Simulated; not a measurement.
# Te: which structure is lowest, part 3 of 4

Aim: relax 2 candidate structures of Te by the same steps and rank them by energy.

DFT PBE, scalar-relativistic, plane waves, PAW. The steps go on from the part before.

## 7. Coarse relaxation (candidate B)

input.yaml reads:

```yaml
crystal:
  lattice:
    - [0.0, 3.4054164733, 5.3602888353]
    - [1.9660796564, 0.0, 5.3602888353]
    - [1.9660796564, 3.4054164733, 0.0]
  atoms:
    - { symbol: Te, position: [0.16667, 0.83333, 0.16667] }
    - { symbol: Te, position: [0.83333, 0.16667, 0.83333] }
basis:
  ecutwfc: 420
kpoints:
  mp_grid: { grid: [6, 6, 6] }
hamiltonian:
  xc: pbe
scf:
  occupations: { method: gaussian, width: 0.1 }
  lower_state_search: "off"
output:
  forces: true
  stress: true
  eigenvalues: true
relax:
  adjacent_minimum: "off"
  f_tol: 0.04
  max_steps: 70
  cell: { stress_tol: 0.4 }
```

Output:

```text
Warning: RAYON_NUM_THREADS=1 ignored (pool sized by the plan → 1); use --threads N
Engine: dft, x86_64-unknown-linux-gnu
Pseudopotentials: kind: paw
Pseudopotential: Te, paw, valence charge 16, recommended cutoff 420 eV (normal), Te.paw
Functional definition: PBE
  parameter kappa = 0.804
  parameter beta = 0.06672455060314922
  exchange = pbe_x(kappa = kappa, mu = beta*pi^2/3)
  correlation = pbe_c(beta = beta)
Crystal: 2 atoms, lattice volume = 71.778 Å³
Basis set: ecut = 420 eV, 1433 PW (Γ), exchange–correlation on 90×80×54 points (8 copies of the dense FFT grid, shifted against one another)
Bands: 20, of which v1, the nominal top of the filled ones, is band 16 counted from 1 (15 counted from 0)
Symmetry: 8 space group operations
Space group: Fmmm (ITA 69), of the structure as read, at distance tolerance 4.2e-5 Å
k-points: 46 of 216
Non-local potential: Te, projectors of the file, l = 0: 2, l = 1: 2, l = 2: 2, l = 3: 2
PAW form: soft (Blöchl's): semilocal exchange-correlation on the pseudo side does not see the compensation charge
PAW one-centre angular grid: Te, 590 points (default); XC on 64 Gauss nodes
Initial density: superposition of atomic densities (neutral atoms: chi_scale 0, normalization atom), corrected by the library's trained network
Initial wavefunctions: pseudopotential atomic-orbital guess
Functional: x = pbe(κ = 0.804, μ = 0.2195149727645171), c = pbe(β = 0.06672455060314922)
SCF iter   1: F=—  HF=-13950.132507 eV  |F-HF|=—  |Δ(HF+E_count)|=         —  Δρ=5.29e-3  dr2=1.81e-2  ethr=1.77e-3  ⟨swp⟩=6.7  Hψ=5120  notcnv=0
preconditioner: auto → LDOS  [metal: Δε(μ)=0.002 eV  Ē_g=11.182 eV  σ=0.100 eV  W_gap=0.01  n_scr=18 (ndim 8)  ℏωp=15.1 eV  f_vac=0.317  D(μ)=3.63/eV (n_scr^D=30)  β→1.0]
SCF iter   2: F=—  HF=-13950.141497 eV  |F-HF|=—  |Δ(HF+E_count)|=   8.99e-3  Δρ=1.76e-3  dr2=2.09e-3  ethr=5.67e-5  ⟨swp⟩=2.0  Hψ=2198  notcnv=0  defer=4
SCF iter   3: F=—  HF=-13950.141069 eV  |F-HF|=—  |Δ(HF+E_count)|=   4.28e-4  Δρ=5.05e-4  dr2=1.28e-4  ethr=6.52e-6  ⟨swp⟩=2.2  Hψ=1666  notcnv=0  defer=4
SCF iter   4: F=—  HF=-13950.141234 eV  |F-HF|=—  |Δ(HF+E_count)|=   1.65e-4  Δρ=1.57e-4  dr2=1.78e-5  ethr=4.01e-7  ⟨swp⟩=2.1  Hψ=1662  notcnv=0  defer=4
SCF iter   5: F=—  HF=-13950.141256 eV  |F-HF|=—  |Δ(HF+E_count)|=   2.17e-5  Δρ=4.08e-5  dr2=1.27e-6  ethr=5.58e-8  ⟨swp⟩=2.0  Hψ=1199  notcnv=0  defer=4
SCF iter   6: F=—  HF=-13950.141257 eV  |F-HF|=—  |Δ(HF+E_count)|=   1.27e-6  Δρ=2.92e-5  dr2=7.90e-7  ethr=3.98e-9  ⟨swp⟩=2.3  Hψ=1672  notcnv=0  defer=4
SCF iter   7: F=-13950.141257 eV  HF=-13950.141257 eV  |F-HF|=8.64e-9  |Δ(HF+E_count)|=   2.74e-7  Δρ=3.09e-6  dr2=3.54e-9  ethr=3.13e-10  ⟨swp⟩=5.5  Hψ=4813  notcnv=0
SCF 1 converged in 7 iterations: F = -13950.141257 eV  dr2 = 3.54e-9
relax step   1: F+E_penalty+E_count = -13950.14125674 eV  Δ(F+E_penalty+E_count) = +0.000e0 eV  max|allowed force component| = 6.835e-3 eV/Å  Δτ_max = 0.0000 Å  P = +67.749 GPa  Ω = 71.778 Å³  (7 SCF iters, dr2 threshold 1.00e-7 eV, accepted)
[... from here on, the SCF cycles and remarks between the steps are left out ...]
relax step   2: F+E_penalty+E_count = -13953.70346801 eV  Δ(F+E_penalty+E_count) = -3.562e0 eV  max|allowed force component| = 5.367e-3 eV/Å  Δτ_max = 0.0001 Å  P = +42.942 GPa  Ω = 78.755 Å³  energy of the carried Pulay correction = -1.999e-3 eV  (7 SCF iters, dr2 threshold 2.00e-7 eV, accepted)
relax step   3: F+E_penalty+E_count = -13956.08499849 eV  Δ(F+E_penalty+E_count) = -2.382e0 eV  max|allowed force component| = 9.532e-3 eV/Å  Δτ_max = 0.0001 Å  P = +25.795 GPa  Ω = 86.277 Å³  energy of the carried Pulay correction = -3.884e-3 eV  (7 SCF iters, dr2 threshold 2.00e-7 eV, accepted)
relax step   4: F+E_penalty+E_count = -13957.53389950 eV  Δ(F+E_penalty+E_count) = -1.449e0 eV  max|allowed force component| = 2.314e-2 eV/Å  Δτ_max = 0.0003 Å  P = +14.430 GPa  Ω = 94.093 Å³  energy of the carried Pulay correction = -5.612e-3 eV  (6 SCF iters, dr2 threshold 2.00e-7 eV, accepted)
relax step   5: F+E_penalty+E_count = -13958.35887256 eV  Δ(F+E_penalty+E_count) = -8.250e-1 eV  max|allowed force component| = 4.871e-2 eV/Å  Δτ_max = 0.0011 Å  P = +7.408 GPa  Ω = 102.009 Å³  energy of the carried Pulay correction = -7.177e-3 eV  (6 SCF iters, dr2 threshold 2.00e-7 eV, accepted)
relax step   6: F+E_penalty+E_count = -13958.68853217 eV  Δ(F+E_penalty+E_count) = -3.297e-1 eV  max|allowed force component| = 1.998e-1 eV/Å  Δτ_max = 0.0027 Å  P = +0.935 GPa  Ω = 109.316 Å³  energy of the carried Pulay correction = -8.547e-3 eV  (7 SCF iters, dr2 threshold 2.00e-7 eV, accepted)
relax step   7: F+E_penalty+E_count = -13958.71685969 eV  Δ(F+E_penalty+E_count) = -2.833e-2 eV  max|allowed force component| = 5.593e-1 eV/Å  Δτ_max = 0.0090 Å  P = -0.218 GPa  Ω = 107.659 Å³  energy of the carried Pulay correction = -8.516e-3 eV  (6 SCF iters, dr2 threshold 2.00e-7 eV, accepted)
relax step   8: F+E_penalty+E_count = -13958.76247478 eV  Δ(F+E_penalty+E_count) = -4.562e-2 eV  max|allowed force component| = 5.668e-1 eV/Å  Δτ_max = 0.0310 Å  P = -1.411 GPa  Ω = 103.645 Å³  energy of the carried Pulay correction = -8.204e-3 eV  (6 SCF iters, dr2 threshold 2.00e-7 eV, accepted)
relax step   9: F+E_penalty+E_count = -13958.80411185 eV  Δ(F+E_penalty+E_count) = -4.164e-2 eV  max|allowed force component| = 2.839e-1 eV/Å  Δτ_max = 0.0246 Å  P = -1.353 GPa  Ω = 98.124 Å³  energy of the carried Pulay correction = -7.546e-3 eV  (6 SCF iters, dr2 threshold 2.00e-7 eV, accepted)
relax step  10: F+E_penalty+E_count = -13958.83021262 eV  Δ(F+E_penalty+E_count) = -2.610e-2 eV  max|allowed force component| = 7.891e-2 eV/Å  Δτ_max = 0.0159 Å  P = -0.217 GPa  Ω = 91.875 Å³  energy of the carried Pulay correction = -6.627e-3 eV  (5 SCF iters, dr2 threshold 2.00e-7 eV, accepted)
relax step  11: F+E_penalty+E_count = -13958.83249861 eV  Δ(F+E_penalty+E_count) = -2.286e-3 eV  max|allowed force component| = 1.421e-1 eV/Å  Δτ_max = 0.0025 Å  P = -0.058 GPa  Ω = 89.602 Å³  energy of the carried Pulay correction = -6.277e-3 eV  (5 SCF iters, dr2 threshold 2.00e-7 eV, accepted)
relax step  12: F+E_penalty+E_count = -13958.83426554 eV  Δ(F+E_penalty+E_count) = -1.767e-3 eV  max|allowed force component| = 2.645e-2 eV/Å  Δτ_max = 0.0053 Å  P = +0.056 GPa  Ω = 88.105 Å³  energy of the carried Pulay correction = -6.029e-3 eV  (4 SCF iters, dr2 threshold 2.00e-7 eV, accepted)
relax step  13: F+E_penalty+E_count = -13959.03445503 eV  Δ(F+E_penalty+E_count) = -2.002e-1 eV  max|allowed force component| = 2.660e-2 eV/Å  Δτ_max = 0.0000 Å  P = +3.364 GPa  Ω = 88.105 Å³  stress off target by 6.16e0 GPa  SCF on the basis re-selected at this cell (its energy is not comparable with the rows above)  (7 SCF iters)
relax step  14: F+E_penalty+E_count = -13959.11249089 eV  Δ(F+E_penalty+E_count) = -7.804e-2 eV  max|allowed force component| = 4.601e-2 eV/Å  Δτ_max = 0.0195 Å  P = +1.430 GPa  Ω = 92.208 Å³  energy of the carried Pulay correction = -5.173e-4 eV  (6 SCF iters, dr2 threshold 2.00e-7 eV, accepted)
relax step  15: F+E_penalty+E_count = -13959.13656331 eV  Δ(F+E_penalty+E_count) = -2.407e-2 eV  max|allowed force component| = 4.868e-2 eV/Å  Δτ_max = 0.0156 Å  P = +0.192 GPa  Ω = 96.988 Å³  energy of the carried Pulay correction = -1.062e-3 eV  (6 SCF iters, dr2 threshold 2.00e-7 eV, accepted)
relax step  16: F+E_penalty+E_count = -13959.14343148 eV  Δ(F+E_penalty+E_count) = -6.868e-3 eV  max|allowed force component| = 7.157e-2 eV/Å  Δτ_max = 0.0208 Å  P = -0.015 GPa  Ω = 97.340 Å³  energy of the carried Pulay correction = -1.126e-3 eV  (6 SCF iters, dr2 threshold 2.00e-7 eV, accepted)
relax step  17: F+E_penalty+E_count = -13959.14743108 eV  Δ(F+E_penalty+E_count) = -4.000e-3 eV  max|allowed force component| = 7.975e-2 eV/Å  Δτ_max = 0.0117 Å  P = -0.182 GPa  Ω = 97.227 Å³  energy of the carried Pulay correction = -1.134e-3 eV  (6 SCF iters, dr2 threshold 2.00e-7 eV, accepted)
relax step  18: F+E_penalty+E_count = -13959.15326055 eV  Δ(F+E_penalty+E_count) = -5.829e-3 eV  max|allowed force component| = 1.838e-1 eV/Å  Δτ_max = 0.0506 Å  P = -0.538 GPa  Ω = 94.458 Å³  energy of the carried Pulay correction = -9.176e-4 eV  (6 SCF iters, dr2 threshold 2.00e-7 eV, accepted)
relax step  19: F+E_penalty+E_count = -13959.16883422 eV  Δ(F+E_penalty+E_count) = -1.557e-2 eV  max|allowed force component| = 3.900e-1 eV/Å  Δτ_max = 0.0175 Å  P = +0.561 GPa  Ω = 86.171 Å³  energy of the carried Pulay correction = -5.416e-6 eV  (6 SCF iters, dr2 threshold 2.00e-7 eV, accepted)
relax step  20: F+E_penalty+E_count = -13959.23087368 eV  Δ(F+E_penalty+E_count) = -6.204e-2 eV  max|allowed force component| = 6.950e-2 eV/Å  Δτ_max = 0.0048 Å  P = +0.151 GPa  Ω = 79.241 Å³  energy of the carried Pulay correction = +8.019e-4 eV  (6 SCF iters, dr2 threshold 2.00e-7 eV, accepted)
relax step  21: F+E_penalty+E_count = -13959.31861008 eV  Δ(F+E_penalty+E_count) = -8.774e-2 eV  max|allowed force component| = 8.637e-2 eV/Å  Δτ_max = 0.0223 Å  P = +0.353 GPa  Ω = 73.234 Å³  energy of the carried Pulay correction = +1.563e-3 eV  (6 SCF iters, dr2 threshold 2.00e-7 eV, accepted)
relax step  22: F+E_penalty+E_count = -13959.38170037 eV  Δ(F+E_penalty+E_count) = -6.309e-2 eV  max|allowed force component| = 1.826e-2 eV/Å  Δτ_max = 0.0229 Å  P = +1.424 GPa  Ω = 67.513 Å³  energy of the carried Pulay correction = +2.359e-3 eV  (6 SCF iters, dr2 threshold 2.00e-7 eV, accepted)
relax step  23: F+E_penalty+E_count = -13959.43879906 eV  Δ(F+E_penalty+E_count) = -5.710e-2 eV  max|allowed force component| = 3.859e-1 eV/Å  Δτ_max = 0.0329 Å  P = +2.120 GPa  Ω = 63.981 Å³  energy of the carried Pulay correction = +2.827e-3 eV  (6 SCF iters, dr2 threshold 2.00e-7 eV, accepted)
relax step  24: F+E_penalty+E_count = -13959.48172109 eV  Δ(F+E_penalty+E_count) = -4.292e-2 eV  max|allowed force component| = 1.110e-1 eV/Å  Δτ_max = 0.0105 Å  P = +0.053 GPa  Ω = 65.374 Å³  energy of the carried Pulay correction = +2.548e-3 eV  (6 SCF iters, dr2 threshold 2.00e-7 eV, accepted)
relax step  25: F+E_penalty+E_count = -13959.57406646 eV  Δ(F+E_penalty+E_count) = -9.235e-2 eV  max|allowed force component| = 1.410e-2 eV/Å  Δτ_max = 0.0157 Å  P = +0.952 GPa  Ω = 61.913 Å³  energy of the carried Pulay correction = +3.081e-3 eV  (6 SCF iters, dr2 threshold 2.00e-7 eV, accepted)
relax step  26: F+E_penalty+E_count = -13959.57836830 eV  Δ(F+E_penalty+E_count) = -4.302e-3 eV  max|allowed force component| = 5.728e-1 eV/Å  Δτ_max = 0.0279 Å  P = +1.809 GPa  Ω = 62.005 Å³  energy of the carried Pulay correction = +3.020e-3 eV  (5 SCF iters, dr2 threshold 2.00e-7 eV, accepted)
relax step  27: F+E_penalty+E_count = -13959.56004956 eV  Δ(F+E_penalty+E_count) = +1.832e-2 eV  max|allowed force component| = 5.671e-1 eV/Å  Δτ_max = 0.0453 Å  P = -1.390 GPa  Ω = 62.849 Å³  energy of the carried Pulay correction = +2.838e-3 eV  (6 SCF iters, dr2 threshold 2.00e-7 eV, rejected (line search))
relax step  28: F+E_penalty+E_count = -13959.59798491 eV  Δ(F+E_penalty+E_count) = -1.962e-2 eV  max|allowed force component| = 3.265e-2 eV/Å  Δτ_max = 0.0222 Å  P = -0.820 GPa  Ω = 64.545 Å³  energy of the carried Pulay correction = +2.597e-3 eV  (7 SCF iters, accepted)
relax step  29: F+E_penalty+E_count = -13959.60022901 eV  Δ(F+E_penalty+E_count) = -2.244e-3 eV  max|allowed force component| = 6.130e-2 eV/Å  Δτ_max = 0.0011 Å  P = +0.014 GPa  Ω = 62.812 Å³  energy of the carried Pulay correction = +2.880e-3 eV  (5 SCF iters, dr2 threshold 2.00e-7 eV, accepted)
relax step  30: F+E_penalty+E_count = -13959.60180062 eV  Δ(F+E_penalty+E_count) = -1.572e-3 eV  max|allowed force component| = 1.785e-3 eV/Å  Δτ_max = 0.0003 Å  P = -0.061 GPa  Ω = 63.333 Å³  energy of the carried Pulay correction = +2.802e-3 eV  (5 SCF iters, dr2 threshold 2.00e-7 eV, accepted)
relax step  31: F+E_penalty+E_count = -13959.63779068 eV  Δ(F+E_penalty+E_count) = -3.599e-2 eV  max|allowed force component| = 1.937e-2 eV/Å  Δτ_max = 0.0000 Å  P = +0.827 GPa  Ω = 63.333 Å³  stress off target by 2.42e0 GPa  SCF on the basis re-selected at this cell (its energy is not comparable with the rows above)  (6 SCF iters)
relax step  32: F+E_penalty+E_count = -13959.64963014 eV  Δ(F+E_penalty+E_count) = -1.184e-2 eV  max|allowed force component| = 1.021e-2 eV/Å  Δτ_max = 0.0128 Å  P = +0.276 GPa  Ω = 64.219 Å³  energy of the carried Pulay correction = -1.631e-4 eV  (4 SCF iters, dr2 threshold 2.00e-7 eV, accepted)
relax step  33: F+E_penalty+E_count = -13959.65126623 eV  Δ(F+E_penalty+E_count) = -1.636e-3 eV  max|allowed force component| = 8.503e-3 eV/Å  Δτ_max = 0.0076 Å  P = +0.009 GPa  Ω = 64.770 Å³  energy of the carried Pulay correction = -2.632e-4 eV  (5 SCF iters, dr2 threshold 2.00e-7 eV, accepted)
relax step  34: F+E_penalty+E_count = -13959.65151501 eV  Δ(F+E_penalty+E_count) = -2.488e-4 eV  max|allowed force component| = 8.537e-3 eV/Å  Δτ_max = 0.0000 Å  P = +0.007 GPa  Ω = 64.770 Å³  stress off target by 6.31e-2 GPa  SCF on the basis re-selected at this cell (its energy is not comparable with the rows above)  (4 SCF iters)
basis re-selected at this cell: Δ(F+E_penalty+E_count) = -2.488e-4 eV, ΔP = -0.002 GPa vs the last step (what re-selecting the basis moved, of the pressure what is left beyond the Pulay correction that the steps carried, after the strain that the cell walked since its last selection, with what the two solves' SCF thresholds leave and, on support functions, any second-order correction that the steps lacked; it is no measure of the basis error at this ecutwfc). The dense FFT grid was sized anew with the basis: this SCF ran on 45×24×45 points, the steps before it on 45×24×40, so part of this shift can come from that change (see relax.cell in the input reference). This SCF's stress stands 6.31e-2 GPa from its target on what of the cell is left free (relax.cell.stress_tol is 4.00e-1 GPa) and its largest allowed force component is 8.54e-3 eV/Å (relax.f_tol is 4.00e-2 eV/Å): within both
SCF converged after 4 iterations
Free energy (F): -13959.651515 eV
Harris-Foulkes:  -13959.651515 eV  (|F-HF|=1.31e-9)
Internal energy: -13959.648022 eV  (E = F + TS)
E sigma→0 (E₀):  -13959.649768 eV
Entropy (-TS):   -0.003493 eV (-1.747 meV/atom)
Fermi energy:    9.556334 eV
--- Per-component energies (eV) ---
  E_band       = -512.865073
  E_kinetic    = 359.515202
  E_local      = -2398.473370  (includes V_loc(G=0)·N_el)
  E_nonlocal   = -620.961231
  E_hartree    = 1556.563987
  E_xc         = -247.818877
  E_vxc        = -207.196254  (∫ρ·V_xc dr)
  E_paw        = -9323.998099  (= ΣΔE_a)
  E_vpaw       = -758.879055  (= ΣTr[D̂ρ^β])
  E_aug_tail   = -0.000346  (compensation charges beyond the density's cutoff)
  E_ewald      = -3284.475287
  E_smearing   = -0.003493  (= −TS)
  E_closure    = 0.000000  (closes the sum)
  Σ components = -13959.651515   (vs F -13959.651515, Δ=0.00e0)
--- Forces (eV/Å), atoms counted from 1 ---
  atom   1  Te     0.00000000    -0.00853709     0.00000000
  atom   2  Te     0.00000000     0.00853709     0.00000000
  max |Σ_I F_I| component: 0.00e0 eV/Å
--- Stress (GPa, compression-positive) ---
        0.053525       0.000000       0.000000
        0.000000      -0.063126       0.000000
        0.000000       0.000000       0.029482
  P = ⅓ Tr σ = 0.0066 GPa (0.066 kbar)
--- Band table (eV; the first three rows and the last of 46) ---
  k-point 0: bands = ["-28.0556", "-27.9586", "-27.9490", "-27.9200", "-27.9122", "-27.9104", "-27.8694", "-27.8663", "-27.8447", "-27.8391", "-4.2529", "-1.2234", "3.4081", "9.9448", "10.1087", "10.4155", "10.6772", "12.2315", "15.0393", "15.6098"]
  k-point 1: bands = ["-28.0539", "-27.9604", "-27.9506", "-27.9203", "-27.9122", "-27.9084", "-27.8640", "-27.8605", "-27.8463", "-27.8409", "-3.9718", "-1.1148", "3.8111", "7.9087", "8.6790", "10.0933", "10.9185", "12.3428", "15.4448", "16.5589"]
  k-point 2: bands = ["-28.0507", "-27.9645", "-27.9531", "-27.9215", "-27.9113", "-27.9057", "-27.8532", "-27.8491", "-27.8479", "-27.8446", "-3.2649", "-0.8730", "4.5466", "5.2968", "6.9103", "10.3563", "11.3970", "11.6430", "15.5172", "16.3987"]
  k-point 45: bands = ["-28.0416", "-27.9724", "-27.9551", "-27.9207", "-27.9189", "-27.8940", "-27.8587", "-27.8543", "-27.8255", "-27.8220", "-1.6784", "0.6047", "4.6466", "5.9225", "6.2294", "6.3839", "7.3791", "11.1753", "12.3127", "13.4122"]
--- Relaxed structure (31 steps of the walk, 30 accepted, 3 SCFs on fresh bases) ---
  F+E_penalty+E_count = -13959.65151501 eV   max|allowed force component| = 8.537e-3 eV/Å   (the final SCF, on the basis selected at the relaxed cell)
  cell:  # Å, volume = 64.7697 Å³
    - [0.0, 5.616372036170936, 2.4642485315922973]
    - [2.3399232493417625, 0.0, 2.4642485315922973]
    - [2.3399232493417625, 5.616372036170936, 0.0]
  atoms:
    - { symbol: Te, position: [0.12262743308518143, 0.8773725669148185, 0.1226274330851817] }
    - { symbol: Te, position: [0.8773725669148182, 0.1226274330851817, 0.8773725669148185] }
```

It took 2.2 min on 1 thread of an x86-64 CPU, shared host; peak memory 0.46 GiB.

Relaxation path:

```
step  E - E(step 1) (eV/cell)  largest force component (eV/Å)  pressure (GPa)  volume (Å³)
   1                   0.0000                          0.0068           67.75        71.78
   2                  -3.5622                          0.0054           42.94        78.76
   3                  -5.9437                          0.0095           25.80        86.28
   4                  -7.3926                          0.0231           14.43        94.09
   5                  -8.2176                          0.0487            7.41       102.01
   6                  -8.5473                          0.1998            0.93       109.32
   7                  -8.5756                          0.5593           -0.22       107.66
   8                  -8.6212                          0.5668           -1.41       103.64
   9                  -8.6629                          0.2839           -1.35        98.12
  10                  -8.6890                          0.0789           -0.22        91.87
  11                  -8.6912                          0.1421           -0.06        89.60
  12                  -8.6930                          0.0264            0.06        88.11
  13                  -8.8932                          0.0266            3.36        88.11
  14                  -8.9712                          0.0460            1.43        92.21
  15                  -8.9953                          0.0487            0.19        96.99
  16                  -9.0022                          0.0716           -0.02        97.34
  17                  -9.0062                          0.0798           -0.18        97.23
  18                  -9.0120                          0.1838           -0.54        94.46
  19                  -9.0276                          0.3900            0.56        86.17
  20                  -9.0896                          0.0695            0.15        79.24
  21                  -9.1774                          0.0864            0.35        73.23
  22                  -9.2404                          0.0183            1.42        67.51
  23                  -9.2975                          0.3859            2.12        63.98
  24                  -9.3405                          0.1110            0.05        65.37
  25                  -9.4328                          0.0141            0.95        61.91
  26                  -9.4371                          0.5728            1.81        62.00
  27                  -9.4188                          0.5671           -1.39        62.85
  28                  -9.4567                          0.0326           -0.82        64.55
  29                  -9.4590                          0.0613            0.01        62.81
  30                  -9.4605                          0.0018           -0.06        63.33
  31                  -9.4965                          0.0194            0.83        63.33
  32                  -9.5084                          0.0102            0.28        64.22
  33                  -9.5100                          0.0085            0.01        64.77
  34                  -9.5103                          0.0085            0.01        64.77
```

Step 1 is the start. Steps 13, 31, 34 each repeat the geometry before them on a plane-wave basis chosen anew, so the energy can jump there without any move. The walk judges its steps with a correction for the finite basis (Pulay term) that this column leaves out, so accepted steps can climb here and lower ones be refused.

Lengths and angles in the start's conventional setting:

|  | before | after | change |
| --- | --- | --- | --- |
| a (Å) | 3.932 | 4.680 | +19.0 % |
| b (Å) | 6.811 | 11.233 | +64.9 % |
| c (Å) | 10.721 | 4.928 | -54.0 % |
| volume (Å³/atom) | 35.89 | 32.38 | -9.8 % |
| shortest distance (Å) | 2.270 | 2.755 | +21.3 % |
| space group (0.01 Å) | Fmmm | Fmmm | same |

Forces and stress were held to the start's 8 operations: a distortion of lower symmetry was not tested.

(Part 3 of 4 ends here.)
